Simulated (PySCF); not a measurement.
# A workflow on InSiH5 (SMILES [SiH3][InH2])

We compute a structure relaxation (HF/ma-def2-SVP), then vibrational wavenumbers, then the energy (B3PW91-D3(BJ)/STO-3G), then the excited states (TD-TPSS0/3-21G) of InSiH5. 

The calculation is run with PySCF 2.14.0.

## Step 1: The structure to begin with

The species is InSiH5 (7 atoms), meant as a singlet with charge 0. SMILES: `[SiH3][InH2]`. All atoms were displaced at random from a relaxed shape. The run starts from this shape.

Bond lengths: Si1–In2 2.641 Å, Si1–H3 1.468 Å, Si1–H4 1.383 Å, Si1–H5 1.643 Å, In2–H6 1.553 Å, In2–H7 1.815 Å. Angles: Si1–In2–H6 126.0°, Si1–In2–H7 115.9°, In2–Si1–H3 111.1°, In2–Si1–H4 108.5°, In2–Si1–H5 108.9°, H6–In2–H7 117.7°, H3–Si1–H4 119.2°, H3–Si1–H5 107.4°, H4–Si1–H5 101.0°.

## Step 2: A structure relaxation at HF/ma-def2-SVP (density fitting, core potential) (run 1)

File calc.py:

```python
from pyscf import gto, scf
from pyscf import df
from pyscf.geomopt.geometric_solver import kernel as optimise

mol = gto.M(
    atom=[
    ('Si', (-0.790376, -0.693383, -0.587716)),
    ('In', (0.713182, 0.845671, 0.943143)),
    ('H', (-2.210833, -0.352874, -0.446602)),
    ('H', (-0.391740, -2.006573, -0.415052)),
    ('H', (-0.379874, -0.443890, -2.158939)),
    ('H', (0.213062, 2.012068, 1.837448)),
    ('H', (2.506593, 0.632024, 0.762344)),
],
    basis='ma-def2-svp',
    max_memory=1860,
    ecp={'In': 'def2-svp'},
    verbose=3,
)

hf = scf.RHF(mol)
hf = hf.density_fit(auxbasis=df.aug_etb(mol, beta=2.0))
converged, mol_eq = optimise(hf, maxsteps=100)
print('converged:', converged)
print(mol_eq.tostring())

hf.reset(mol_eq)
mol = mol_eq
hf.kernel()
energy = hf.e_tot
print('Final energy', energy)
```

Run with:

```bash
OMP_NUM_THREADS=1 python calc.py
```

The log of the run:

```text
maxiter                   100
----------------------------------------------------------
Custom engine selected.
Bonds will be generated from interatomic distances less than 1.20 times sum of covalent radii
21 internal coordinates being used (instead of 21 Cartesians)
Internal coordinate system (atoms numbered from 1):
Distance 1-2
Distance 1-3
Distance 1-4
Distance 1-5
Distance 2-6
Distance 2-7
Angle 2-1-3
Angle 2-1-4
Angle 2-1-5
Angle 3-1-4
Angle 3-1-5
Angle 4-1-5
Angle 1-2-7
Angle 6-2-7
Out-of-Plane 2-1-6-7
Dihedral 3-1-2-6
Dihedral 3-1-2-7
Dihedral 4-1-2-6
Dihedral 4-1-2-7
Dihedral 5-1-2-6
Dihedral 5-1-2-7
Translation-X 1-7
Translation-Y 1-7
Translation-Z 1-7
Rotation-A 1-7
Rotation-B 1-7
Rotation-C 1-7
> ===== Optimization Info: ====
> Job type: Energy minimization
> Maximum number of optimization cycles: 100
> Initial / maximum trust radius (Angstrom): 0.100 / 0.300
> Convergence Criteria:
> Will converge when all 5 criteria are reached:
>  |Delta-E| < 1.00e-06
>  RMS-Grad  < 3.00e-04
>  Max-Grad  < 4.50e-04
>  RMS-Disp  < 1.20e-03
>  Max-Disp  < 1.80e-03
> === End Optimization Info ===

Geometry optimization cycle 1
Cartesian coordinates (Angstrom)
 Atom        New coordinates             dX        dY        dZ
  Si  -0.790376  -0.693383  -0.587716    0.000000  0.000000  0.000000
  In   0.713182   0.845671   0.943143    0.000000  0.000000 -0.000000
   H  -2.210833  -0.352874  -0.446602    0.000000  0.000000  0.000000
   H  -0.391740  -2.006573  -0.415052    0.000000  0.000000  0.000000
   H  -0.379874  -0.443890  -2.158939    0.000000  0.000000  0.000000
   H   0.213062   2.012068   1.837448    0.000000  0.000000  0.000000
   H   2.506593   0.632024   0.762344    0.000000  0.000000  0.000000

WARN: Mole.unit (angstrom) is changed to Bohr

converged SCF energy = -480.886871088292
--------------- DFRHF_Scanner gradients ---------------
         x                y                z
0 Si    -0.0169772059    -0.0578452403     0.0469605806
1 In    -0.0349291548     0.0509177255     0.0472370533
2 H     0.0086851029     0.0066680379    -0.0006742806
3 H    -0.0035208450     0.0504377493    -0.0104813359
4 H     0.0116449813     0.0018197573    -0.0381654014
5 H     0.0238074080    -0.0521457411    -0.0425757462
6 H     0.0112897136     0.0001477114    -0.0023008698
----------------------------------------------
cycle 1: E = -480.886871088  dE = -480.887  norm(grad) = 0.146619
Step    0 : Gradient = 5.542e-02/7.774e-02 (rms/max) Energy = -480.8868710883
Hessian Eigenvalues: 2.30000e-02 2.73174e-02 5.00000e-02 ... 1.60000e-01 1.83757e-01 2.32480e-01

Geometry optimization cycle 2
Cartesian coordinates (Angstrom)
 Atom        New coordinates             dX        dY        dZ
  Si  -0.754516  -0.680482  -0.637962    0.035860  0.012901 -0.050246
  In   0.764587   0.843136   0.884215    0.051405 -0.002535 -0.058928
   H  -2.203128  -0.385896  -0.489720    0.007705 -0.033022 -0.043118
   H  -0.425197  -2.120090  -0.445195   -0.033457 -0.113517 -0.030143
   H  -0.404391  -0.412889  -2.060437   -0.024517  0.031001  0.098502
   H   0.186779   2.152923   1.943610   -0.026283  0.140855  0.106162
   H   2.495880   0.596341   0.740116   -0.010713 -0.035683 -0.022228
converged SCF energy = -480.912856709026
--------------- DFRHF_Scanner gradients ---------------
         x                y                z
0 Si    -0.0048723159    -0.0037063013     0.0025006118
1 In     0.0014505946    -0.0042803418    -0.0012692394
2 H     0.0012394850     0.0043568160    -0.0013140330
3 H     0.0045270751     0.0004511952    -0.0032490554
4 H     0.0000387327    -0.0021064207     0.0010535654
5 H    -0.0014826949     0.0056554175     0.0036979173
6 H    -0.0009008766    -0.0003703649    -0.0014197666
----------------------------------------------
cycle 2: E = -480.912856709  dE = -0.0259856  norm(grad) = 0.0132527
Step    1 : Displace = 1.021e-01/1.783e-01 (rms/max) Trust = 1.000e-01 (=) Grad = 5.009e-03/6.918e-03 (rms/max) E (change) = -480.9128567090 (-2.599e-02) Quality = 0.812
Hessian Eigenvalues: 2.30003e-02 2.73038e-02 5.00000e-02 ... 1.78244e-01 1.83940e-01 2.35672e-01

Geometry optimization cycle 3
Cartesian coordinates (Angstrom)
 Atom        New coordinates             dX        dY        dZ
  Si  -0.744363  -0.664277  -0.648204    0.010152  0.016205 -0.010241
  In   0.795702   0.843793   0.860017    0.031115  0.000657 -0.024197
   H  -2.197554  -0.402359  -0.468250    0.005573 -0.016463  0.021470
   H  -0.462824  -2.111080  -0.416749   -0.037627  0.009010  0.028446
   H  -0.415622  -0.393237  -2.076457   -0.011231  0.019651 -0.016019
   H   0.148788   2.106521   1.907959   -0.037990 -0.046402 -0.035652
   H   2.535887   0.613682   0.776310    0.040008  0.017341  0.036194
converged SCF energy = -480.913950639361
--------------- DFRHF_Scanner gradients ---------------
         x                y                z
0 Si    -0.0025161934    -0.0003597604     0.0013150258
1 In     0.0008087734    -0.0014915773    -0.0008012559
2 H     0.0001746962     0.0013142009    -0.0007296966
3 H     0.0018683786    -0.0006843109    -0.0008228035
4 H     0.0004870388    -0.0002121144     0.0005989670
5 H    -0.0013317042     0.0019179769     0.0012252473
6 H     0.0005090105    -0.0004844148    -0.0007854841
----------------------------------------------
cycle 3: E = -480.913950639  dE = -0.00109393  norm(grad) = 0.00522897
Step    2 : Displace = 4.462e-02/6.958e-02 (rms/max) Trust = 1.414e-01 (+) Grad = 1.976e-03/2.862e-03 (rms/max) E (change) = -480.9139506394 (-1.094e-03) Quality = 1.299
Hessian Eigenvalues: 2.29923e-02 2.59192e-02 5.00000e-02 ... 1.83778e-01 1.86278e-01 2.33769e-01

Geometry optimization cycle 4
Cartesian coordinates (Angstrom)
 Atom        New coordinates             dX        dY        dZ
  Si  -0.735168  -0.658324  -0.661739    0.009195  0.005953 -0.013535
  In   0.803607   0.850940   0.850467    0.007905  0.007147 -0.009551
   H  -2.188846  -0.415052  -0.457222    0.008709 -0.012693  0.011028
   H  -0.482956  -2.104935  -0.405570   -0.020131  0.006145  0.011179
   H  -0.429643  -0.396545  -2.098143   -0.014021 -0.003308 -0.021686
   H   0.153444   2.090653   1.904381    0.004656 -0.015868 -0.003578
   H   2.539575   0.626306   0.802452    0.003688  0.012624  0.026142
converged SCF energy = -480.914138309959
--------------- DFRHF_Scanner gradients ---------------
         x                y                z
0 Si    -0.0004619397    -0.0000153180     0.0004377100
1 In     0.0011318195     0.0005666731     0.0001788492
2 H     0.0000812589    -0.0003995292    -0.0001899941
3 H    -0.0002043954    -0.0002122444     0.0000500333
4 H     0.0003642625     0.0003820812    -0.0001540256
5 H     0.0000292367    -0.0002216407    -0.0001636344
6 H    -0.0009402425    -0.0001000221    -0.0001589384
----------------------------------------------
cycle 4: E = -480.91413831  dE = -0.000187671  norm(grad) = 0.00190511
Step    3 : Displace = 2.156e-02/2.907e-02 (rms/max) Trust = 2.000e-01 (+) Grad = 7.201e-04/1.278e-03 (rms/max) E (change) = -480.9141383100 (-1.877e-04) Quality = 1.001
Hessian Eigenvalues: 2.29773e-02 2.57195e-02 5.00000e-02 ... 1.83939e-01 1.89444e-01 2.33264e-01

Geometry optimization cycle 5
Cartesian coordinates (Angstrom)
 Atom        New coordinates             dX        dY        dZ
  Si  -0.733395  -0.657279  -0.665036    0.001773  0.001045 -0.003297
  In   0.804195   0.849182   0.848940    0.000588 -0.001758 -0.001527
   H  -2.185792  -0.410076  -0.452441    0.003054  0.004976  0.004781
   H  -0.483183  -2.103038  -0.405145   -0.000228  0.001897  0.000426
   H  -0.436661  -0.401812  -2.103205   -0.007018 -0.005267 -0.005062
   H   0.148287   2.086352   1.902289   -0.005157 -0.004301 -0.002092
   H   2.546563   0.629714   0.809224    0.006987  0.003409  0.006772
converged SCF energy = -480.914157583736
--------------- DFRHF_Scanner gradients ---------------
         x                y                z
0 Si     0.0000419301     0.0000883934     0.0000624092
1 In    -0.0003277815     0.0004743191     0.0002183407
2 H    -0.0000621701    -0.0003277037    -0.0001043106
3 H    -0.0002202627     0.0000090227     0.0000455051
4 H     0.0001479153     0.0001827108     0.0001369303
5 H     0.0000242181    -0.0002339465    -0.0002105717
6 H     0.0003961508    -0.0001927958    -0.0001483029
----------------------------------------------
cycle 5: E = -480.914157584  dE = -1.92738e-05  norm(grad) = 0.00097782
Step    4 : Displace = 6.968e-03/1.025e-02 (rms/max) Trust = 2.828e-01 (+) Grad = 3.696e-04/6.165e-04 (rms/max) E (change) = -480.9141575837 (-1.927e-05) Quality = 1.236
Hessian Eigenvalues: 2.29416e-02 2.53781e-02 4.47316e-02 ... 1.83082e-01 1.91051e-01 2.35470e-01

Geometry optimization cycle 6
Cartesian coordinates (Angstrom)
 Atom        New coordinates             dX        dY        dZ
  Si  -0.731476  -0.657035  -0.668403    0.001919  0.000243 -0.003366
  In   0.805690   0.846910   0.847283    0.001495 -0.002272 -0.001657
   H  -2.181536  -0.402576  -0.446602    0.004255  0.007500  0.005839
   H  -0.481696  -2.102082  -0.405293    0.001487  0.000956 -0.000148
   H  -0.444083  -0.408380  -2.109752   -0.007423 -0.006567 -0.006547
   H   0.144926   2.082450   1.900995   -0.003361 -0.003902 -0.001294
   H   2.548191   0.633757   0.816398    0.001628  0.004043  0.007174
converged SCF energy = -480.914168078603
--------------- DFRHF_Scanner gradients ---------------
         x                y                z
0 Si     0.0002030919     0.0000061885     0.0000557055
1 In    -0.0003079771     0.0000926951     0.0001552960
2 H    -0.0000992548    -0.0000762409    -0.0000006787
3 H    -0.0000622015     0.0001112257     0.0000212509
4 H     0.0000251019     0.0000326637    -0.0000266665
5 H     0.0000286726    -0.0000900744    -0.0001176772
6 H     0.0002125669    -0.0000764577    -0.0000872301
----------------------------------------------
cycle 6: E = -480.914168079  dE = -1.04949e-05  norm(grad) = 0.000536782
Step    5 : Displace = 7.333e-03/1.191e-02 (rms/max) Trust = 3.000e-01 (+) Grad = 2.029e-04/3.572e-04 (rms/max) E (change) = -480.9141680786 (-1.049e-05) Quality = 1.238
Hessian Eigenvalues: 2.28719e-02 2.42779e-02 4.42526e-02 ... 1.84890e-01 1.87641e-01 2.34421e-01

Geometry optimization cycle 7
Cartesian coordinates (Angstrom)
 Atom        New coordinates             dX        dY        dZ
  Si  -0.731169  -0.657321  -0.669653    0.000307 -0.000286 -0.001250
  In   0.807300   0.846623   0.846066    0.001610 -0.000287 -0.001217
   H  -2.179970  -0.399750  -0.444610    0.001566  0.002826  0.001992
   H  -0.481905  -2.102577  -0.405978   -0.000209 -0.000495 -0.000685
   H  -0.447113  -0.410786  -2.111708   -0.003029 -0.002406 -0.001956
   H   0.143570   2.080776   1.900530   -0.001356 -0.001673 -0.000465
   H   2.549302   0.636078   0.819978    0.001111  0.002321  0.003580
converged SCF energy = -480.914169451961
--------------- DFRHF_Scanner gradients ---------------
         x                y                z
0 Si     0.0000371694     0.0000123651    -0.0000901869
1 In    -0.0000319824     0.0000372541     0.0000862368
2 H    -0.0000071098    -0.0000056042    -0.0000018910
3 H     0.0000082607     0.0000314372     0.0000083333
4 H    -0.0000317201    -0.0000292322     0.0000544318
5 H     0.0000045753    -0.0000233604    -0.0000310695
6 H     0.0000208069    -0.0000228597    -0.0000258545
----------------------------------------------
cycle 7: E = -480.914169452  dE = -1.37336e-06  norm(grad) = 0.00016943
Step    6 : Displace = 3.026e-03/4.355e-03 (rms/max) Trust = 3.000e-01 (=) Grad = 6.404e-05/9.923e-05 (rms/max) E (change) = -480.9141694520 (-1.373e-06) Quality = 1.087
Hessian Eigenvalues: 2.28716e-02 2.35017e-02 4.54666e-02 ... 1.84431e-01 1.89002e-01 2.32658e-01

Geometry optimization cycle 8
Cartesian coordinates (Angstrom)
 Atom        New coordinates             dX        dY        dZ
  Si  -0.731193  -0.657519  -0.669568   -0.000024 -0.000198  0.000085
  In   0.807572   0.846530   0.845688    0.000272 -0.000093 -0.000378
   H  -2.179823  -0.399375  -0.444243    0.000147  0.000374  0.000366
   H  -0.482284  -2.102968  -0.406178   -0.000379 -0.000391 -0.000199
   H  -0.447133  -0.410757  -2.111863   -0.000020  0.000029 -0.000156
   H   0.143344   2.080530   1.900337   -0.000226 -0.000246 -0.000193
   H   2.549531   0.636602   0.820453    0.000229  0.000525  0.000475
converged SCF energy = -480.914169557244
--------------- DFRHF_Scanner gradients ---------------
         x                y                z
0 Si    -0.0000088433     0.0000106111     0.0000157048
1 In     0.0000099410     0.0000135187     0.0000242741
2 H     0.0000005042     0.0000016049     0.0000008455
3 H     0.0000138979    -0.0000040002     0.0000085618
4 H    -0.0000029683    -0.0000053532    -0.0000394819
5 H    -0.0000072768    -0.0000022197    -0.0000008147
6 H    -0.0000052547    -0.0000141616    -0.0000090895
----------------------------------------------
cycle 8: E = -480.914169557  dE = -1.05284e-07  norm(grad) = 5.96646e-05
Step    7 : Displace = 4.828e-04/7.380e-04 (rms/max) Trust = 3.000e-01 (=) Grad = 2.255e-05/3.995e-05 (rms/max) E (change) = -480.9141695572 (-1.053e-07) Quality = 1.184
Hessian Eigenvalues: 2.28716e-02 2.35017e-02 4.54666e-02 ... 1.84431e-01 1.89002e-01 2.32658e-01
Converged! =D

converged: True
Si         -0.73119255       -0.65751890       -0.66956779
In          0.80757206        0.84652991        0.84568819
H          -2.17982329       -0.39937538       -0.44424328
H          -0.48228424       -2.10296786       -0.40617777
H          -0.44713265       -0.41075725       -2.11186337
H           0.14334379        2.08053016        1.90033715
H           2.54953088        0.63660233        0.82045287
converged SCF energy = -480.914169557242
Final energy -480.9141695572424
```

It took 20 s on 1 thread of Intel Xeon at 2.50GHz (Skylake/Cascade Lake), shared host; peak memory 0.18 GiB.

Step by step:

```csv
step,energy from the first frame kept (eV),largest force (eV/Å)
0,0.0000,3.9977
1,-0.7071,0.3557
2,-0.7369,0.1472
3,-0.7420,0.0657
4,-0.7425,0.0317
5,-0.7428,0.0184
6,-0.7428,0.0051
7,-0.7428,0.0021
```

After the run. Bond lengths: Si1–In2 2.632 Å, Si1–H3 1.489 Å, Si1–H4 1.490 Å, Si1–H5 1.491 Å, In2–H6 1.754 Å, In2–H7 1.755 Å. Angles: Si1–In2–H6 121.8°, Si1–In2–H7 120.3°, In2–Si1–H3 112.5°, In2–Si1–H4 110.8°, In2–Si1–H5 110.6°, H6–In2–H7 118.0°, H3–Si1–H4 107.7°, H3–Si1–H5 107.7°, H4–Si1–H5 107.4°.

[end of part 1 of 2]
